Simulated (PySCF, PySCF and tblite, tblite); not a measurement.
# C₆H₁₀F₂: a path driven as ring inversion, and NMR exchange, part 2 of 2

PySCF and tblite. Atoms count from 0. The steps go on from the part before.

## (12) Single-point energy, minimum 1: revPBE/pcSseg-1

The job: settings as JSON, then the geometry in Å.

```
{"job": {"kind": "sp", "xc": "revPBE", "basis": "pcSseg-1", "pop": false}, "charge": 0, "multiplicity": 1}
F      1.653505    -1.557099    -1.193056
C      1.061936    -1.073466    -0.035063
C      1.349545     0.424289     0.081056
C      0.279294     1.235810    -0.640882
C     -1.080923     1.059636     0.036234
F     -1.215288     2.015841     1.032418
C     -1.233868    -0.324464     0.673811
C     -0.439297    -1.369845    -0.100833
H      1.546844    -1.621674     0.782178
H      1.376845     0.709290     1.133131
H      2.331366     0.622843    -0.350433
H      0.213672     0.912020    -1.679948
H      0.536062     2.295800    -0.630983
H     -1.892308     1.270096    -0.671571
H     -2.286468    -0.605588     0.713421
H     -0.866534    -0.270711     1.700628
H     -0.744030    -1.360075    -1.149270
H     -0.643042    -2.365575     0.293593
```

What it wrote:

```text
coarse grid: 14888 points
cycle   1  E = -433.9699199838  dE =  6.987e-01  |g| = 7.506e-01  |ddm| = 3.724e+00
cycle   2  E = -433.8135679937  dE =  1.564e-01  |g| = 1.227e+00  |ddm| = 1.711e+00
cycle   3  E = -434.0770487871  dE = -2.635e-01  |g| = 1.191e-01  |ddm| = 1.092e+00
cycle   4  E = -434.0791529432  dE = -2.104e-03  |g| = 6.103e-02  |ddm| = 1.287e-01
cycle   5  E = -434.0799335362  dE = -7.806e-04  |g| = 7.261e-03  |ddm| = 5.619e-02
cycle   6  E = -434.0799445878  dE = -1.105e-05  |g| = 1.834e-03  |ddm| = 9.479e-03
cycle   7  E = -434.0799451737  dE = -5.859e-07  |g| = 6.575e-04  |ddm| = 2.066e-03
final grid: 144176 points
cycle   8  E = -434.1603866265  dE = -9.416e-05  |g| = 1.505e-02  |ddm| = 5.854e-02
cycle   9  E = -434.1602700661  dE =  1.166e-04  |g| = 2.763e-02  |ddm| = 3.477e-02
cycle  10  E = -434.1604415599  dE = -1.715e-04  |g| = 3.158e-03  |ddm| = 2.266e-02
cycle  11  E = -434.1604430942  dE = -1.534e-06  |g| = 6.972e-04  |ddm| = 3.187e-03
cycle  12  E = -434.1604431731  dE = -7.889e-08  |g| = 7.968e-05  |ddm| = 6.458e-04
cycle  13  E = -434.1604431743  dE = -1.202e-09  |g| = 3.114e-05  |ddm| = 1.039e-04
cycle  14  E = -434.1604431745  dE = -1.913e-10  |g| = 1.044e-05  |ddm| = 3.061e-05
converged SCF energy = -434.1604431745
```

Run time: 26 s. Hardware: 1 thread of AMD EPYC 7B13, shared host; peak memory 0.5 GiB.

In short: HOMO -7.13 eV, LUMO 0.53 eV; dipole 0.74 D.

Single-point energy, saddle of leg 2: revPBE/pcSseg-1:

The job: settings as JSON, then the geometry in Å.

```
{"job": {"kind": "sp", "xc": "revPBE", "basis": "pcSseg-1", "pop": false}, "charge": 0, "multiplicity": 1}
F      1.339816    -1.321271    -1.482834
C      1.088164    -1.028450    -0.145364
C      1.381390     0.447796     0.062186
C      0.307470     1.267554    -0.641401
C     -1.001215     1.116763     0.115544
F     -0.868599     1.799875     1.321228
C     -1.396758    -0.333528     0.426253
C     -0.354287    -1.444981     0.174288
H      1.800383    -1.650655     0.410735
H      1.385276     0.674758     1.128624
H      2.366983     0.671693    -0.347811
H      0.181363     0.916455    -1.665921
H      0.581500     2.323037    -0.663408
H     -1.816230     1.634562    -0.405297
H     -2.293708    -0.574566    -0.144469
H     -1.679207    -0.347858     1.480451
H     -0.684661    -2.053087    -0.669736
H     -0.337680    -2.098095     1.046932
```

What it wrote:

```text
coarse grid: 14888 points
cycle   1  E = -433.9624146341  dE =  6.907e-01  |g| = 7.543e-01  |ddm| = 3.693e+00
cycle   2  E = -433.7973443063  dE =  1.651e-01  |g| = 1.249e+00  |ddm| = 1.673e+00
cycle   3  E = -434.0699780334  dE = -2.726e-01  |g| = 1.239e-01  |ddm| = 1.084e+00
cycle   4  E = -434.0723438585  dE = -2.366e-03  |g| = 5.990e-02  |ddm| = 1.331e-01
cycle   5  E = -434.0730942207  dE = -7.504e-04  |g| = 7.671e-03  |ddm| = 5.512e-02
cycle   6  E = -434.0731069334  dE = -1.271e-05  |g| = 1.218e-03  |ddm| = 9.200e-03
cycle   7  E = -434.0731071642  dE = -2.309e-07  |g| = 4.111e-04  |ddm| = 1.274e-03
final grid: 144176 points
cycle   8  E = -434.1553443084  dE = -9.769e-05  |g| = 1.397e-02  |ddm| = 5.224e-02
cycle   9  E = -434.1552551545  dE =  8.915e-05  |g| = 2.405e-02  |ddm| = 3.248e-02
cycle  10  E = -434.1553931014  dE = -1.379e-04  |g| = 2.939e-03  |ddm| = 2.083e-02
cycle  11  E = -434.1553942997  dE = -1.198e-06  |g| = 8.021e-04  |ddm| = 2.839e-03
cycle  12  E = -434.1553943995  dE = -9.973e-08  |g| = 7.721e-05  |ddm| = 6.711e-04
cycle  13  E = -434.1553944005  dE = -1.081e-09  |g| = 2.961e-05  |ddm| = 9.503e-05
cycle  14  E = -434.1553944007  dE = -1.685e-10  |g| = 9.779e-06  |ddm| = 2.757e-05
converged SCF energy = -434.1553944007
```

It took 27 s on 1 thread of AMD EPYC 7B13, shared host; peak memory 0.5 GiB.

This run: HOMO -7.06 eV, LUMO 0.41 eV; dipole 0.72 D.

## (13) Kinetics and line shapes

The job: settings as JSON, then the geometry in Å.

```
{"job": {"smiles": "F[C@H]1CC[C@H](F)CC1", "charge": 0, "mult": 1, "motion": "ring", "what": "6-membered ring", "atoms": [1, 2, 3, 4, 6, 7], "ring": [1, 2, 3, 4, 6, 7], "study": "path", "level": {"kind": "nmr", "xc": "revPBE", "basis": "pcSseg-1"}, "fields": [90, 300, 700], "first": 1, "seed": 53, "kind": "path"}, "charge": 0, "multiplicity": 1}
F      1.870626    -1.972056    -0.370745
C      1.056923    -0.988341     0.162846
C      1.318020     0.325934    -0.565712
C      0.399442     1.415778    -0.024501
C     -1.057961     0.988752    -0.164797
F     -1.872342     1.972632     0.367309
C     -1.318787    -0.324856     0.564880
C     -0.400721    -1.414956     0.023470
H      1.340647    -0.910454     1.220831
H      2.362903     0.613032    -0.439695
H      1.135880     0.174934    -1.632058
H      0.560959     2.350529    -0.563234
H      0.609480     1.594762     1.032334
H     -1.340876     0.909676    -1.222939
H     -2.363784    -0.611824     0.440021
H     -1.135806    -0.173326     1.630977
H     -0.611402    -1.594333    -1.033131
H     -0.561959    -2.349567     0.562486
```

What it wrote:

```text
stationary points (kcal/mol above the start)
  n  kind          group   xTB      DFT    lowest mode
  0  minimum      C2h      0.00     0.00     101.8
  1  saddle       C2       9.03    10.52    -190.7
  2  intermediate C2       3.55     4.92      51.1
  3  saddle       C2       8.05     8.63    -172.3
  4  minimum      C2h      0.32    -1.45     112.0

GFN2-xTB energies: T/K, barrier G, reaction G (kcal/mol), k forward, k back (1/s)
 150.00     8.89     0.35      0.659       2.11
 200.00     8.89     0.34   1.41e+03   3.32e+03
 250.00     8.92     0.34   1.35e+05   2.67e+05
 298.15     8.97     0.34   2.51e+06   4.45e+06
 350.00     9.04     0.34   2.33e+07   3.81e+07
 400.00     9.13     0.35   1.14e+08   1.76e+08
 500.00     9.36     0.36   1.02e+09   1.47e+09

revPBE/pcSseg-1 + D3(BJ) energies: T/K, barrier G, reaction G (kcal/mol), k forward, k back (1/s)
 150.00    10.38    -1.42     0.0047   3.97e-05
 200.00    10.38    -1.43       37.3       1.02
 250.00    10.41    -1.43   8.01e+03        448
 298.15    10.46    -1.43   2.51e+05   2.24e+04
 350.00    10.53    -1.43   3.48e+06   4.47e+05
 400.00    10.62    -1.42   2.26e+07   3.78e+06
 500.00    10.85    -1.41   2.99e+08   7.26e+07
```

Barriers by level (kcal/mol; entropies in cal/(mol K)). Zero-point and thermal terms come from xTB in every row. ΔG‡ leaves symmetry out; the rate counts equivalent paths (a factor of 2) and all 2 saddles; effective ΔG‡, where given, is the barrier that would give that rate by Eyring's equation alone:

| level | ΔE‡ | with zero-point | ΔH‡ | ΔS‡ | ΔG‡ (298 K) | ΔE of reaction | k at 298 K (1/s) | effective ΔG‡ |
| --- | --- | --- | --- | --- | --- | --- | --- | --- |
| GFN2-xTB | 9.03 | 9.02 | 8.75 | -0.7 | 8.97 | 0.32 | 2.5e+06 | 8.72 |
| revPBE/pcSseg-1 + D3(BJ) | 10.52 | 10.51 | 10.24 | -0.7 | 10.46 | -1.45 | 2.5e+05 | 10.09 |

Sites that the driver pairs across this motion, and where their lines would merge (no couplings; faster rotations or exchange between molecules can average them sooner):

| nucleus | sites: shielding (ppm) | proton frequency (MHz) | spread (Hz) | coalescence (K) | lines at 298 K |
| --- | --- | --- | --- | --- | --- |
| ¹⁹F | F0, F5: 360.8; F0, F5 (end): 380.2 | 700 | 12761 | not given | – |
| ¹³C | C2, C3, C6, C7: 146.9; C2, C3, C6, C7 (end): 152.2 | 700 | 929 | not given | – |
| ¹³C | C1, C4: 86.1; C1, C4 (end): 89.9 | 700 | 678 | not given | – |
| ¹H | H8, H13: 27.02; H8, H13 (end): 26.62 | 700 | 280 | not given | – |
| ¹H | H10, H12, H15, H16: 30.24; H10, H12, H15, H16 (end): 29.86 | 700 | 267 | not given | – |
| ¹H | H9, H11, H14, H17: 29.55; H9, H11, H14, H17 (end): 29.74 | 700 | 130 | not given | – |

A dash: the driver gave no coalescence for this row (it judged the minor form too scarce).

Rows that set an atom against itself at the end compare its shielding in the two forms.

## (14) Outcome

The summary covers parts 1 to 2.

```
                          quantity                               value
barrier (revPBE/pcSseg-1 + D3(BJ))  ΔE‡ 10.5, ΔG‡(298 K) 10.5 kcal/mol
                barrier (GFN2-xTB)                    ΔE‡ 9.0 kcal/mol
                     rate at 298 K                         2.5e+05 s⁻¹
                   end of the path        -1.4 kcal/mol from the start
```

What this shows: DFT puts the top 10.5 kcal/mol above the start (xTB: 9.0); the rate from the DFT barrier is 2.5e+05 s⁻¹ at 298 K. An error of 1.4 kcal/mol changes that rate tenfold.
